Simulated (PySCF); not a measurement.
# C3H10Ge (GeHMe3) at 4 levels

We compute a comparison of 4 runs (HF/3-21G, HF/def2-SVP, TPSSh/def2-SVP, PBE/aug-cc-pVDZ) of C3H10Ge (GeHMe3). 

Program for the calculation: PySCF 2.14.0.

## 1. The structure to begin with

C3H10Ge has 14 atoms, charge 0, and is taken as a singlet. SMILES: `[H][Ge]([CH3])([CH3])[CH3]`. Geometry: a GFN2-xTB relaxation, a rough one for these elements and not checked as a minimum.

Bond lengths: Ge1–C3 1.978 Å, Ge1–C7 1.978 Å, Ge1–C11 1.978 Å, Ge1–H2 1.518 Å, C3–H4 1.086 Å, C3–H5 1.087 Å, C3–H6 1.086 Å, C7–H8 1.086 Å, C7–H9 1.087 Å, C7–H10 1.086 Å, C11–H12 1.086 Å, C11–H13 1.087 Å, C11–H14 1.087 Å. Some angles: C3–Ge1–C7 110.2°, C3–Ge1–C11 110.3°, C7–Ge1–C11 110.4°, Ge1–C3–H4 111.2°, Ge1–C3–H5 110.1°, Ge1–C3–H6 111.2°, H2–Ge1–C3 108.7°, H2–Ge1–C7 108.7°, H2–Ge1–C11 108.6°, Ge1–C7–H8 111.1°.

## 2. Energy and gradient at HF/3-21G (run 1)

run.py reads:

```python
from pyscf import gto, scf

molecule = gto.M(
    atom='''
Ge       0.002600       0.002560       0.516150
H        0.011370       0.009690       2.033950
C        1.872920       0.007150      -0.128240
H        2.419710       0.860940       0.260610
H        1.894410       0.059200      -1.213930
H        2.395120      -0.895220       0.176040
C       -0.943620       1.619500      -0.118570
H       -1.973880       1.630390       0.225260
H       -0.950600       1.647260      -1.205080
H       -0.459060       2.523410       0.238760
C       -0.930920      -1.628100      -0.102420
H       -1.967320      -1.633190       0.223600
H       -0.452080      -2.524580       0.282000
H       -0.918640      -1.679010      -1.188130
''',
    verbose=4,
    basis='3-21g',
    max_memory=1860,
)

calc0 = scf.RHF(molecule)
calc0.conv_tol = 1e-10
calc0.kernel()
if not calc0.converged:
    calc0 = calc0.newton().run(calc0.mo_coeff, calc0.mo_occ)

e_final = calc0.e_tot
print('E(%s) = %.9f' % ('HF', e_final))
grad = calc0.nuc_grad_method().kernel()
dip = calc0.dip_moment()
pop, q = calc0.mulliken_pop()
```

Command:

```console
$ OMP_NUM_THREADS=1 python run.py
```

Standard output:

```text
PySCF version 2.14.0

[... 64 lines left out ...]
converged SCF energy = -2184.1471693223
[... 12 lines left out ...]
Dipole moment(X, Y, Z, Debye): -0.00444, -0.00030, -0.44218
[... 84 lines left out ...]
charge of   13H =      0.20537
```

Wall time 4.5 s (1 thread of Intel Xeon at 2.70GHz, shared host); peak memory 0.14 GiB.

## 3. Energy and gradient at HF/def2-SVP (run 2)

calc.py reads:

```python
import pyscf.grad
from pyscf import gto, scf

mol = gto.M(
    atom=[
    ('Ge', (0.002600, 0.002560, 0.516150)),
    ('H', (0.011370, 0.009690, 2.033950)),
    ('C', (1.872920, 0.007150, -0.128240)),
    ('H', (2.419710, 0.860940, 0.260610)),
    ('H', (1.894410, 0.059200, -1.213930)),
    ('H', (2.395120, -0.895220, 0.176040)),
    ('C', (-0.943620, 1.619500, -0.118570)),
    ('H', (-1.973880, 1.630390, 0.225260)),
    ('H', (-0.950600, 1.647260, -1.205080)),
    ('H', (-0.459060, 2.523410, 0.238760)),
    ('C', (-0.930920, -1.628100, -0.102420)),
    ('H', (-1.967320, -1.633190, 0.223600)),
    ('H', (-0.452080, -2.524580, 0.282000)),
    ('H', (-0.918640, -1.679010, -1.188130)),
],
    verbose=3,
    charge=0,
    max_memory=1860,
    spin=0,
    basis='def2-svp',
)

mf = scf.RHF(mol)
mf.conv_tol = 1e-10
mf.kernel()
if not mf.converged:
    mf = mf.newton().run(mf.mo_coeff, mf.mo_occ)

e_final = mf.e_tot
print('E(%s) = %.9f' % ('HF', e_final))
grad = mf.Gradients().kernel()
mf.analyze()
```

Command:

```console
$ OMP_NUM_THREADS=1 python calc.py
```

Standard output:

```text
converged SCF energy = -2194.45746748049
[... 13 lines left out ...]
MO #4   energy= -46.2002463528595  occ= 2
[... 14 lines left out ...]
MO #19  energy= -0.911590162436436 occ= 2
[... 14 lines left out ...]
MO #34  energy= 0.233012832392085  occ= 0
[... 14 lines left out ...]
MO #49  energy= 0.564265957178906  occ= 0
[... 14 lines left out ...]
MO #64  energy= 0.931822171151303  occ= 0
[... 14 lines left out ...]
MO #79  energy= 1.57696659349828   occ= 0
[... 14 lines left out ...]
MO #94  energy= 2.14969867190737   occ= 0
[... 14 lines left out ...]
MO #109 energy= 2.78909023233236   occ= 0
[... 14 lines left out ...]
MO #124 energy= 3.33858687308566   occ= 0
[... 15 lines left out ...]
Dipole moment(X, Y, Z, Debye): -0.00434, -0.00025, -0.46201
```

It took 23 s on 1 thread of Intel Xeon at 2.70GHz, shared host; peak memory 0.34 GiB.

Run 3 isn't shown in full; the table further down has it.

## 4. Energy and gradient at PBE/aug-cc-pVDZ (run 4)

start.xyz reads:

```xyz
14
C3H10Ge
Ge     0.002600     0.002560     0.516150
H      0.011370     0.009690     2.033950
C      1.872920     0.007150    -0.128240
H      2.419710     0.860940     0.260610
H      1.894410     0.059200    -1.213930
H      2.395120    -0.895220     0.176040
C     -0.943620     1.619500    -0.118570
H     -1.973880     1.630390     0.225260
H     -0.950600     1.647260    -1.205080
H     -0.459060     2.523410     0.238760
C     -0.930920    -1.628100    -0.102420
H     -1.967320    -1.633190     0.223600
H     -0.452080    -2.524580     0.282000
H     -0.918640    -1.679010    -1.188130
```

input.py reads:

```python
# GeHMe3
from pyscf import gto, dft

mol = gto.Mole()
mol.atom = 'start.xyz'
mol.spin = 0
mol.basis = 'aug-cc-pvdz'
mol.max_memory = 1860
mol.charge = 0
mol.verbose = 3
mol.build()

mf = dft.RKS(mol, xc='pbe')
mf.grids.level = 5
mf.conv_tol = 1e-10
mf.kernel()
if not mf.converged:
    mf = mf.newton().run(mf.mo_coeff, mf.mo_occ)

e_tot = mf.e_tot
print('Final energy', e_tot)
grad = mf.nuc_grad_method().kernel()
mf.analyze()
```

Command:

```console
$ OMP_NUM_THREADS=1 python input.py
```

Standard output:

```text
converged SCF energy = -2196.82683407587
[... 20 lines left out ...]
MO #11  energy= -4.18166547794795  occ= 2
[... 22 lines left out ...]
MO #34  energy= 0.00598321683535286 occ= 0
[... 22 lines left out ...]
MO #57  energy= 0.13437279940481   occ= 0
[... 22 lines left out ...]
MO #80  energy= 0.337697475343659  occ= 0
[... 22 lines left out ...]
MO #103 energy= 0.523015985443019  occ= 0
[... 22 lines left out ...]
MO #126 energy= 0.861879072448479  occ= 0
[... 22 lines left out ...]
MO #149 energy= 1.52766413341535   occ= 0
[... 22 lines left out ...]
MO #172 energy= 1.89944081449258   occ= 0
[... 22 lines left out ...]
MO #195 energy= 2.66970947446088   occ= 0
[... 15 lines left out ...]
Dipole moment(X, Y, Z, Debye): -0.00401, -0.00051, -0.47757
```

Wall time 3 min (1 thread of Intel Xeon at 2.70GHz, shared host); peak memory 3 GiB.

## 5. The series

```
run            level  integration grid   energy (Eh)  dipole moment (D)  HOMO energy (eV)  LUMO energy (eV)  wall time
  1         HF/3-21G                 –  -2184.147169               0.44            -11.15              5.88      4.5 s
  2      HF/def2-SVP                 –  -2194.457467               0.46            -11.27              4.40       23 s
  3   TPSSh/def2-SVP                 5  -2196.995204               0.54             -7.56              1.43    1.7 min
  4  PBE/aug-cc-pVDZ                 5  -2196.826834               0.48             -7.04             -0.58      3 min
```

## 6. What came out

| quantity | value |
| --- | --- |
| run 4: total energy | -2196.82683 Eh |
| run 4: dipole moment | 0.48 D |
| run 4: HOMO energy | -7.04 eV |
| run 4: LUMO energy | -0.58 eV |
| run 4: HOMO–LUMO gap | 6.46 eV |
| run 4: largest force on an atom | 0.740 eV/Å |

The dipole moment (its size) runs from 0.44 D (HF/3-21G) to 0.54 D (TPSSh/def2-SVP). The two ends differ in method and basis. The HOMO–LUMO gap runs from 6.46 eV (PBE/aug-cc-pVDZ) to 17.03 eV (HF/3-21G). Totals of different functionals can't be ranked against each other. All runs together took 5.2 min, the longest 3 min.
